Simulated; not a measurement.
**TaAl3O: what a guessed cell relaxes into**

Where does this trial cell of TaAl3O go when cell and atoms are let free?

Method: DFT PBE, scalar-relativistic, plane waves, PAW.

## 1. The starting structure

The structure is cubic, space group Pm-3m (No. 221). Conventional cell: a = 4.007 Å, b = 4.007 Å, c = 4.007 Å, α = 90.00°, β = 90.00°, γ = 90.00°. Ta (site symmetry m-3m) is surrounded by 6 Al at 2.00 Å. Al (site symmetry 4/mmm) has 2 Ta at 2.00 Å and 8 Al at 2.83 Å and 4 O at 2.83 Å in its first shell of neighbours. Around O (site symmetry m-3m) lie 12 Al at 2.83 Å.

Structure file:

```
CELL_PARAMETERS angstrom
4.00663 0.00000 0.00000
0.00000 4.00663 0.00000
0.00000 0.00000 4.00663
ATOMIC_POSITIONS crystal
Ta 0.50000 0.50000 0.50000
Al 0.50000 0.50000 0.00000
Al 0.00000 0.50000 0.50000
Al 0.50000 0.00000 0.50000
O 0.00000 0.00000 0.00000
```

Recipe of the guess: species swapped into a database cell of NaWO3 (Pm-3m, No. 221), with O on the Na sites, Ta on the W sites and Al on the O sites. Lengths come from tabulated atomic sizes and are only a guess.

## 2. A first look at the guess

File input.yaml:

```yaml
crystal:
  lattice:
    - [4.00663143, 0.0, 0.0]
    - [0.0, 4.00663143, 0.0]
    - [0.0, 0.0, 4.00663143]
  atoms:
    - { symbol: Ta, position: [0.5, 0.5, 0.5] }
    - { symbol: Al, position: [0.5, 0.5, 0.0] }
    - { symbol: Al, position: [0.0, 0.5, 0.5] }
    - { symbol: Al, position: [0.5, 0.0, 0.5] }
    - { symbol: O, position: [0.0, 0.0, 0.0] }
basis:
  ecutwfc: 420
kpoints:
  mp_grid: { grid: [4, 4, 4] }
hamiltonian:
  xc: pbe
scf:
  occupations: { method: gaussian, width: 0.1 }
  lower_state_search: "off"
output:
  forces: true
  stress: true
  eigenvalues: true
```

Run with:

```console
dft run input.yaml --threads 1 --pin off --max-ram 2560MiB --backend cpu --events-out ev --progress --plain --runs-dir out
```

The log of the run, shortened:

```text
Warning: RAYON_NUM_THREADS=1 ignored (pool sized by the plan → 1); use --threads N
[...]
Pseudopotentials: kind: paw
Pseudopotential: Ta, paw, valence charge 13, recommended cutoff 420 eV (normal), Ta.paw
Pseudopotential: Al, paw, valence charge 3, recommended cutoff 420 eV (normal), Al.paw
Pseudopotential: O, paw, valence charge 6, recommended cutoff 420 eV (normal), O.paw
Functional definition: PBE
[...]
Crystal: 5 atoms, lattice volume = 64.319 Å³
Basis set: ecut = 420 eV, 1237 PW (Γ), exchange–correlation on 54×54×54 points (8 copies of the dense FFT grid, shifted against one another)
Bands: 19, of which v1, the nominal top of the filled ones, is band 14 counted from 1 (13 counted from 0)
Symmetry: 48 space group operations
[...]
Fermi energy:    10.568057 eV
[...]
--- Forces (eV/Å), atoms counted from 1 ---
  atom   1  Ta     0.00000000    -0.00000000    -0.00000000
  atom   2  Al     0.00000000    -0.00000000    -0.00000000
  atom   3  Al     0.00000000     0.00000000     0.00000000
  atom   4  Al    -0.00000000    -0.00000000    -0.00000000
  atom   5  O     -0.00000000     0.00000000     0.00000000
[...]
--- Stress (GPa, compression-positive) ---
       96.138447       0.000000       0.000000
        0.000000      96.138447       0.000000
        0.000000       0.000000      96.138447
  P = ⅓ Tr σ = 96.1384 GPa (961.384 kbar)
--- Band table (eV; the first three rows and the last of 10) ---
  k-point 0: bands = ["-53.8658", "-21.3278", "-21.3278", "-21.3278", "-6.1352", "3.0441", "7.2670", "7.2670", "7.8420", "7.8420", "7.8420", "10.3187", "10.3187", "10.3187", "13.5481", "13.5481", "13.5481", "16.3750", "16.3750"]
[...]
```

Wall time 1.3 s (1 thread of Arm Neoverse V1, shared host); peak memory 0.29 GiB.

Read-out: pressure 96.1 GPa, largest force 0.00 eV/Å, gap on this mesh none (metal). A cheap, loose relaxation comes first.

## 3. Spin check on a coarse mesh

Edit input.yaml of step 2 so:

```diff
@@ -6,3 +6,3 @@
   atoms:
-    - { symbol: Ta, position: [0.5, 0.5, 0.5] }
+    - { symbol: Ta, position: [0.5, 0.5, 0.5], spin: 1.0 }
     - { symbol: Al, position: [0.5, 0.5, 0.0] }
@@ -24 +24,4 @@
   eigenvalues: true
+  populations: true
+magnetization:
+  spin_polarized: true
```

Run with:

```console
dft run input.yaml --threads 1 --pin off --max-ram 2560MiB --backend cpu --events-out ev --progress --plain --runs-dir out
```

The log of the run, shortened:

```text
[...]
SCF converged after 21 iterations
Magnetization: 0.2323 μB (14.1161 up, 13.8839 down)
Absolute magnetization: 0.2543 μB (∫|ρ↑−ρ↓|, with the PAW one-centre terms)
Spin contamination: 0.0019 ħ² per cell (⟨S²⟩ above its minimum at these occupations)
[...]
--- Löwdin populations: 5 sites ---
  site symbol       q [e]    m [muB]
     0     Ta     14.9581     0.1143
     1     Al      2.0934    -0.0062
     2     Al      2.0934    -0.0062
     3     Al      2.0934    -0.0062
     4      O      6.5081     0.1353
  spilling = 0.009056 (of n_electrons = 28.000000)
```

Run time: 4.8 s. Hardware: 1 thread of Arm Neoverse V1, shared host; peak memory 0.3 GiB.

Site by site:

```
atom  moment in the atom's sphere (μB)  Löwdin electrons
 Ta1                              0.04             14.96
 Al2                              0.00              2.09
 Al3                              0.00              2.09
 Al4                              0.00              2.09
  O5                              0.13              6.51
```

The Löwdin counts miss 0.25 of the 28 electrons, which the atomic orbitals do not span, so they are no charges.

The same cell is solved with trial moments on Ta. The largest site moment that stays is 0.13 μB and the cell's total 0.23 μB. The workflow keeps spin only above 0.25 μB on a site, so the next run goes without spin.

(Continued in part 2 of 4.)
